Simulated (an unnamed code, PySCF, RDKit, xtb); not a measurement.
# C2H7NOSn: which of the isomers drawn lies lowest?, part 2 of 2

A sample of isomers of C2H7NOSn is drawn. Aim: find which of them has the lowest free energy at 298.15 K, then its properties. The sample is small against all isomers, and the most stable one of this formula need not be in it.

xtb, the unnamed code and PySCF; isolated molecules. The steps go on from the part before.

## 11. c313b at CCSD(T)/def2-SVP

input.yaml

```yaml
crystal:
  periodic: [false, false, false]
  atoms:
    - symbol: C
      position_ang: [-1.986403, 1.888692, -1.647846]
    - symbol: C
      position_ang: [-0.876679, 2.421645, 0.411670]
    - symbol: N
      position_ang: [-1.245333, 1.396101, -0.518895]
    - symbol: O
      position_ang: [0.178248, -0.589843, 1.350420]
    - symbol: Sn
      position_ang: [-0.825028, -0.618625, -0.381163]
    - symbol: H
      position_ang: [-2.934864, 2.378943, -1.346718]
    - symbol: H
      position_ang: [-1.413109, 2.636671, -2.233046]
    - symbol: H
      position_ang: [-2.248447, 1.067256, -2.336615]
    - symbol: H
      position_ang: [-0.310992, 2.004926, 1.259133]
    - symbol: H
      position_ang: [-1.760590, 2.942113, 0.834105]
    - symbol: H
      position_ang: [-0.239070, 3.200849, -0.054063]
    - symbol: H
      position_ang: [0.294954, 0.255467, 1.798634]
basis:
  gaussian:
    orbitals: def2-SVP
correlation:
  method: ccsd_t
  frozen_orbitals: {"N": 1, C: 1, H: 0, O: 1, Sn: 4}
```

Run with:

```
dft run input.yaml --threads 2 --pin off --max-ram 5220MiB --events-out events.jsonl --progress --plain --runs-dir runs
```

Log, cut to the lines that bear on the results:

```text
Warning: RAYON_NUM_THREADS=2 ignored (pool sized by the plan → 2); use --threads N
Functional definition: HF
  name "HF"
[...]
1271 factors; integrals over basis functions are off by at most 1.2e-3 eV
[...]
mean field -11491.89821880 eV, -422.3194700526 hartree, gradient 2.6e-6 eV, S^2 0.000000; 0 other end points of the search recorded, 0 dependent functions left out
8 core orbitals not correlated: weight in the atoms' cores, before any rotation towards them, 1.000 or more for the frozen orbitals, at most 0.000 for the correlated occupied ones
reference -11491.89821880 eV, -422.3194700526 hartree; 20, 20 occupied and 89, 89 virtual orbitals, 1271 factors
second order -20.39801630 eV of doubles, -0.00000000 eV of singles
cycle   1  -20.91448467 eV  change   -5.2e-1 eV  update   1.3e-1
[...]
cycle  11  -21.68883810 eV  change    1.3e-6 eV  update   2.4e-5
perturbative correction -0.67715960 eV, -0.0248851564 hartree
Total energy: -11514.26421650 eV, -423.1414053079 hartree
```

It took 17 s on 2 threads of Intel Xeon Platinum 8375C at 2.90GHz (Ice Lake), shared host; peak memory 0.77 GiB.

## 12. Putting it together

Energies in kcal/mol from c076b; G adds the thermal terms to the CCSD(T)/def2-SVP + MP2/def2-TZVPP - MP2/def2-SVP energy. The columns left of the relaxed level are at the tight-binding geometries.

```
label           SMILES     spin  GFN2-xTB  HF/STO-3G  r2SCAN-D4/def2-SVP  PBE0-D4/def2-SVP  HF/def2-SVP  MP2/def2-SVP  CCSD(T)/def2-SVP + MP2/def2-TZVPP - MP2/def2-SVP    G  share at equilibrium     T1
c076b   CC[NH][Sn][OH]  singlet       0.0        0.0                 0.0               0.0          0.0           0.0                                               0.0  0.0                79.3 %  0.016
c076d   CC[NH][Sn][OH]  singlet       0.4        1.4                 1.3               1.7          1.5           2.0                                               0.9  0.8                19.1 %  0.016
c459a   CC[O][Sn][NH2]  singlet       3.5       -1.8                 2.5               2.2          0.6           3.5                                               3.1  2.3                 1.5 %  0.016
c313d  C[N](C)[Sn][OH]  singlet       4.2        2.0                 5.3               5.2          7.1           5.5                                               5.9  6.0               < 0.1 %  0.018
c313b  C[N](C)[Sn][OH]  singlet       3.6        5.0                 6.6               6.7          7.8           7.3                                               7.8  7.3               < 0.1 %  0.017
```

Lowest found: c076b, `CC[NH][Sn][OH]`, a singlet. Bond lengths: C1–C2 1.524 Å, C2–N3 1.442 Å, N3–Sn5 2.049 Å, O4–Sn5 2.004 Å, C1–H6 1.102 Å, C1–H7 1.102 Å, C1–H8 1.101 Å, C2–H9 1.107 Å, C2–H10 1.105 Å, N3–H11 1.017 Å, O4–H12 0.964 Å. Some angles: C1–C2–N3 114.1°, C2–N3–Sn5 129.2°, N3–Sn5–O4 95.8°, C1–C2–H9 109.3°, C1–C2–H10 109.2°, N3–C2–H9 110.4°, N3–C2–H10 108.7°, C2–C1–H6 110.9°, C2–C1–H7 111.5°, C2–C1–H8 110.5°.

```xyz
12

C     0.3391    0.1355   -0.5801
C     0.8417    1.2904    0.2777
N     0.9329    0.9846    1.6837
O    -1.7599    2.2842    2.0181
Sn   -0.3971    1.3950    3.1879
H     0.9957   -0.7433   -0.4790
H     0.3026    0.4103   -1.6466
H    -0.6721   -0.1673   -0.2657
H     1.8215    1.6322   -0.1073
H     0.1708    2.1590    0.1463
H     1.7432    0.4137    1.9111
H    -1.5868    2.2581    1.0699
```

## 13. Density, orbitals and dipole (PBE0/def2-SVPD)

input.yaml

```yaml
crystal:
  periodic: [false, false, false]
  atoms:
    - symbol: C
      position_ang: [0.339094, 0.135517, -0.580057]
    - symbol: C
      position_ang: [0.841658, 1.290394, 0.277737]
    - symbol: "N"
      position_ang: [0.932903, 0.984630, 1.683651]
    - symbol: O
      position_ang: [-1.759930, 2.284247, 2.018070]
    - symbol: Sn
      position_ang: [-0.397070, 1.394977, 3.187873]
    - symbol: H
      position_ang: [0.995682, -0.743313, -0.479007]
    - symbol: H
      position_ang: [0.302647, 0.410286, -1.646583]
    - symbol: H
      position_ang: [-0.672108, -0.167342, -0.265679]
    - symbol: H
      position_ang: [1.821514, 1.632207, -0.107295]
    - symbol: H
      position_ang: [0.170839, 2.158961, 0.146251]
    - symbol: H
      position_ang: [1.743186, 0.413718, 1.911104]
    - symbol: H
      position_ang: [-1.586766, 2.258071, 1.069852]
basis:
  gaussian: {orbitals: def2-SVPD}
hamiltonian: {xc: {name: PBE0}}
output: {forces: true, orbitals: {seedname: orbitals}}
```

Run with:

```
dft run input.yaml --threads 2 --pin off --max-ram 5220MiB --events-out events.jsonl --progress --plain --runs-dir runs
```

Log, cut to the lines that bear on the results:

```text
Warning: RAYON_NUM_THREADS=2 ignored (pool sized by the plan → 2); use --threads N
[... 2 set-up lines as earlier in the session ...]
[...]
1799 factors; integrals over basis functions are off by at most 1.2e-3 eV
[...]
mean field -11547.39576533 eV, -424.3589672700 hartree, gradient 4.2e-5 eV, S^2 0.000000; 0 other end points of the search recorded, 0 dependent functions left out
[...]
Atom 7 at    -0.672108    -0.167342    -0.265679 Å, force     0.049900     0.010646    -0.019067 eV/Å
Atom 8 at     1.821514     1.632207    -0.107295 Å, force    -0.047350    -0.022800     0.043366 eV/Å
Atom 9 at     0.170839     2.158961     0.146251 Å, force     0.050622    -0.047328    -0.002565 eV/Å
Atom 10 at     1.743186     0.413718     1.911104 Å, force    -0.097184     0.077276     0.012090 eV/Å
Atom 11 at    -1.586766     2.258071     1.069852 Å, force    -0.052010     0.031400     0.096267 eV/Å
Dipole moment:     0.440274    -0.257691    -0.095620 e Å
```

Run time: 6.3 s. Hardware: 2 threads of Intel Xeon Platinum 8375C at 2.90GHz (Ice Lake), shared host; peak memory 0.54 GiB.

## 14. Electronic excitations (TD-CAM-B3LYP/def2-SVPD)

An in-house driver calls PySCF's response routines at TD-CAM-B3LYP/def2-SVPD; it has no typed input.

Log:

```text
coarse grid: 45992 points
cycle   1  E = -421.8695748610  dE = -2.057e+01  |g| = 2.981e+00  |ddm| = 1.476e+01
cycle   2  E = -341.1583605353  dE =  8.071e+01  |g| = 1.141e+01  |ddm| = 5.402e+01
cycle   3  E = -424.3488147431  dE = -8.319e+01  |g| = 6.856e-01  |ddm| = 5.409e+01
cycle   4  E = -424.2431535707  dE =  1.057e-01  |g| = 9.714e-01  |ddm| = 2.185e+00
cycle   5  E = -424.4784306804  dE = -2.353e-01  |g| = 1.082e-01  |ddm| = 1.048e+00
cycle   6  E = -424.4808812833  dE = -2.451e-03  |g| = 5.467e-02  |ddm| = 2.068e-01
cycle   7  E = -424.4815598530  dE = -6.786e-04  |g| = 2.545e-02  |ddm| = 7.602e-02
cycle   8  E = -424.4816982727  dE = -1.384e-04  |g| = 7.613e-03  |ddm| = 3.114e-02
cycle   9  E = -424.4817187238  dE = -2.045e-05  |g| = 3.121e-03  |ddm| = 1.700e-02
cycle  10  E = -424.4817239133  dE = -5.190e-06  |g| = 4.186e-04  |ddm| = 1.047e-02
final grid: 96264 points
cycle  11  E = -424.4816868477  dE = -1.383e-07  |g| = 3.338e-04  |ddm| = 4.321e-03
cycle  12  E = -424.4816868350  dE =  1.271e-08  |g| = 5.178e-04  |ddm| = 1.075e-03
cycle  13  E = -424.4816868900  dE = -5.494e-08  |g| = 5.141e-05  |ddm| = 4.979e-04
cycle  14  E = -424.4816868917  dE = -1.720e-09  |g| = 3.529e-05  |ddm| = 1.568e-04
cycle  15  E = -424.4816868924  dE = -7.132e-10  |g| = 1.134e-05  |ddm| = 1.228e-04
converged SCF energy = -424.4816868924

Static polarisability (au): isotropic 80.264, principal 66.452 76.716 97.624

Singlet excitations
state   eV       nm        f      main configurations
  1   4.6470    266.8   0.08930   H->L 0.96
  2   4.7836    259.2   0.08380   H-1->L 0.98
  3   5.6348    220.0   0.00714   H->L+1 0.92
  4   5.9388    208.8   0.00011   H-3->L 0.89
  5   6.0341    205.5   0.01938   H->L+2 0.82
  6   6.1620    201.2   0.02304   H-2->L 0.69, H-1->L+1 0.18
  7   6.5237    190.1   0.27156   H-1->L+1 0.76, H-2->L 0.16
  8   6.9979    177.2   0.00493   H->L+3 0.62, H->L+4 0.11

Triplet excitations (Tamm-Dancoff, eV): 3.4792 3.5269 5.1976
```

The roots found:

```
excited state  energy (eV)  strength
            1        4.647    0.0893
            2        4.784    0.0838
            3        5.635    0.0071
            4        5.939    0.0001
            5        6.034    0.0194
            6        6.162    0.0230
            7        6.524    0.2716
            8        6.998    0.0049
```

## 15. The cation at the same geometry (PBE0/def2-SVPD)

input.yaml

```yaml
crystal:
  periodic: [false, false, false]
  atoms:
    - {symbol: C, position_ang: [0.339094, 0.135517, -0.580057]}
    - {symbol: C, position_ang: [0.841658, 1.290394, 0.277737]}
    - {symbol: "N", position_ang: [0.932903, 0.984630, 1.683651]}
    - {symbol: O, position_ang: [-1.759930, 2.284247, 2.018070]}
    - {symbol: Sn, position_ang: [-0.397070, 1.394977, 3.187873]}
    - {symbol: H, position_ang: [0.995682, -0.743313, -0.479007]}
    - {symbol: H, position_ang: [0.302647, 0.410286, -1.646583]}
    - {symbol: H, position_ang: [-0.672108, -0.167342, -0.265679]}
    - {symbol: H, position_ang: [1.821514, 1.632207, -0.107295]}
    - {symbol: H, position_ang: [0.170839, 2.158961, 0.146251]}
    - {symbol: H, position_ang: [1.743186, 0.413718, 1.911104]}
    - {symbol: H, position_ang: [-1.586766, 2.258071, 1.069852]}
basis:
  gaussian: {orbitals: def2-SVPD}
total_charge: 1
magnetization: {spin_polarized: true, initial_magnetization: 1}
hamiltonian: {xc: pbe0}
```

Run with:

```
dft run input.yaml --threads 2 --pin off --max-ram 5220MiB --events-out events.jsonl --progress --plain --runs-dir runs
```

Log, cut to the lines that bear on the results:

```text
Warning: RAYON_NUM_THREADS=2 ignored (pool sized by the plan → 2); use --threads N
[... 2 set-up lines as earlier in the session ...]
[...]
1561 factors; their error is unknown
[...]
mean field -11538.85036698 eV, -424.0449296730 hartree, gradient 3.2e-5 eV, S^2 0.757149; 2 other end points of the search recorded, 0 dependent functions left out
reference -11538.85040192 eV, -424.0449309569 hartree; 28, 27 occupied and 143, 144 virtual orbitals, 1561 factors
Total energy: -11538.85040192 eV, -424.0449309569 hartree
```

Wall time 9.9 s (2 threads of Intel Xeon Platinum 8375C at 2.90GHz (Ice Lake), shared host); peak memory 0.6 GiB.

Difference from the parent: 8.55 eV.

## 16. The anion at the same geometry (PBE0/def2-SVPD)

input.yaml

```yaml
crystal:
  periodic: [false, false, false]
  atoms:
    - symbol: C
      position_ang: [0.339094, 0.135517, -0.580057]
    - symbol: C
      position_ang: [0.841658, 1.290394, 0.277737]
    - symbol: N
      position_ang: [0.932903, 0.984630, 1.683651]
    - symbol: O
      position_ang: [-1.759930, 2.284247, 2.018070]
    - symbol: Sn
      position_ang: [-0.397070, 1.394977, 3.187873]
    - symbol: H
      position_ang: [0.995682, -0.743313, -0.479007]
    - symbol: H
      position_ang: [0.302647, 0.410286, -1.646583]
    - symbol: H
      position_ang: [-0.672108, -0.167342, -0.265679]
    - symbol: H
      position_ang: [1.821514, 1.632207, -0.107295]
    - symbol: H
      position_ang: [0.170839, 2.158961, 0.146251]
    - symbol: H
      position_ang: [1.743186, 0.413718, 1.911104]
    - symbol: H
      position_ang: [-1.586766, 2.258071, 1.069852]
basis:
  gaussian:
    orbitals: def2-SVPD
total_charge: -1
magnetization:
  spin_polarized: true
  initial_magnetization: 1
hamiltonian:
  xc: {name: PBE0}
scf:
  lower_state_search: "off"
```

Run with:

```
dft run input.yaml --threads 2 --pin off --max-ram 5220MiB --events-out events.jsonl --progress --plain --runs-dir runs
```

Log, cut to the lines that bear on the results:

```text
Warning: RAYON_NUM_THREADS=2 ignored (pool sized by the plan → 2); use --threads N
[... 2 set-up lines as earlier in the session ...]
[...]
1561 factors; their error is unknown
[...]
mean field -11547.33494255 eV, -424.3567320740 hartree, gradient 7.1e-6 eV, S^2 0.755062; 0 other end points of the search recorded, 0 dependent functions left out
reference -11547.33498100 eV, -424.3567334869 hartree; 29, 28 occupied and 142, 143 virtual orbitals, 1561 factors
Total energy: -11547.33498100 eV, -424.3567334869 hartree
Checks for a lower state left out: stability, starts, cluster_reference, orbital_swaps, neighbouring_geometries, increment
```

It took 4.5 s on 2 threads of Intel Xeon Platinum 8375C at 2.90GHz (Ice Lake), shared host; peak memory 0.55 GiB.

Parent less the species with the added electron: -0.06 eV. The extra electron isn't bound at this geometry, so the number measures the basis, not the molecule.

## 17. The triplet at the same geometry (PBE0/def2-SVPD)

input.yaml

```yaml
crystal:
  periodic: [false, false, false]
  atoms:
    - {symbol: C, position_ang: [0.339094, 0.135517, -0.580057]}
    - {symbol: C, position_ang: [0.841658, 1.290394, 0.277737]}
    - {symbol: "N", position_ang: [0.932903, 0.984630, 1.683651]}
    - {symbol: O, position_ang: [-1.759930, 2.284247, 2.018070]}
    - {symbol: Sn, position_ang: [-0.397070, 1.394977, 3.187873]}
    - {symbol: H, position_ang: [0.995682, -0.743313, -0.479007]}
    - {symbol: H, position_ang: [0.302647, 0.410286, -1.646583]}
    - {symbol: H, position_ang: [-0.672108, -0.167342, -0.265679]}
    - {symbol: H, position_ang: [1.821514, 1.632207, -0.107295]}
    - {symbol: H, position_ang: [0.170839, 2.158961, 0.146251]}
    - {symbol: H, position_ang: [1.743186, 0.413718, 1.911104]}
    - {symbol: H, position_ang: [-1.586766, 2.258071, 1.069852]}
basis:
  gaussian:
    orbitals: def2-SVPD
hamiltonian:
  xc: pbe0
magnetization:
  spin_polarized: true
  initial_magnetization: 2
```

Run with:

```
dft run input.yaml --threads 2 --pin off --max-ram 5220MiB --events-out events.jsonl --progress --plain --runs-dir runs
```

Log, cut to the lines that bear on the results:

```text
Warning: RAYON_NUM_THREADS=2 ignored (pool sized by the plan → 2); use --threads N
[... 2 set-up lines as earlier in the session ...]
[...]
1561 factors; their error is unknown
[...]
mean field -11544.00393146 eV, -424.2343196744 hartree, gradient 7.6e-6 eV, S^2 2.009027; 2 other end points of the search recorded, 0 dependent functions left out
reference -11544.00396689 eV, -424.2343209764 hartree; 29, 27 occupied and 142, 144 virtual orbitals, 1561 factors
Total energy: -11544.00396689 eV, -424.2343209764 hartree
```

Run time: 19 s. Hardware: 2 threads of Intel Xeon Platinum 8375C at 2.90GHz (Ice Lake), shared host; peak memory 0.9 GiB.

It lies 3.39 eV above the singlet.

## 18. What came out

This closing draws on all 2 parts.

| quantity | value |
| --- | --- |
| lowest structure found | CC[NH][Sn][OH], singlet |
| next finalist | CC[NH][Sn][OH], singlet, 0.8 kcal/mol higher in G |
| share at equilibrium, among the finalists | 79.3 % |
| funnel | 76 starts, 66 minima at GFN2-xTB, 12 screening runs, 5 relaxed, 5 ranked |
| dipole moment (PBE0/def2-SVPD) | 2.49 D |
| HOMO energy (PBE0/def2-SVPD) | -6.79 eV |
| LUMO energy (PBE0/def2-SVPD) | -1.62 eV |
| HOMO–LUMO gap (PBE0/def2-SVPD) | 5.17 eV |
| lowest excitation (TD-CAM-B3LYP/def2-SVPD) | 4.65 eV (f = 0.089) |
| strongest of the states computed, same level | 6.52 eV (f = 0.272) |
| lowest triplet excitation, same level, Tamm-Dancoff | 3.48 eV |
| vertical ionisation energy | 8.55 eV |
| vertical electron affinity | -0.06 eV (unbound: the value depends on the basis) |
| vertical triplet less singlet | +3.39 eV |

**Reading.** The search ends on `CC[NH][Sn][OH]`. The next finalist is drawn with the same bonds. At 0.8 kcal/mol the two aren't resolved. GFN2-xTB, r2SCAN-D4/def2-SVP, PBE0-D4/def2-SVP, HF/def2-SVP and MP2/def2-SVP already put its bonding pattern lowest among the structures in one piece; HF/STO-3G favours the singlet CC[O][Sn][NH2]. Spin-orbit coupling, which matters for elements this heavy, is left out. 12 minima inside the window were never screened. Lowest found is not proven lowest: the search is finite, and each finalist counts with one conformer.
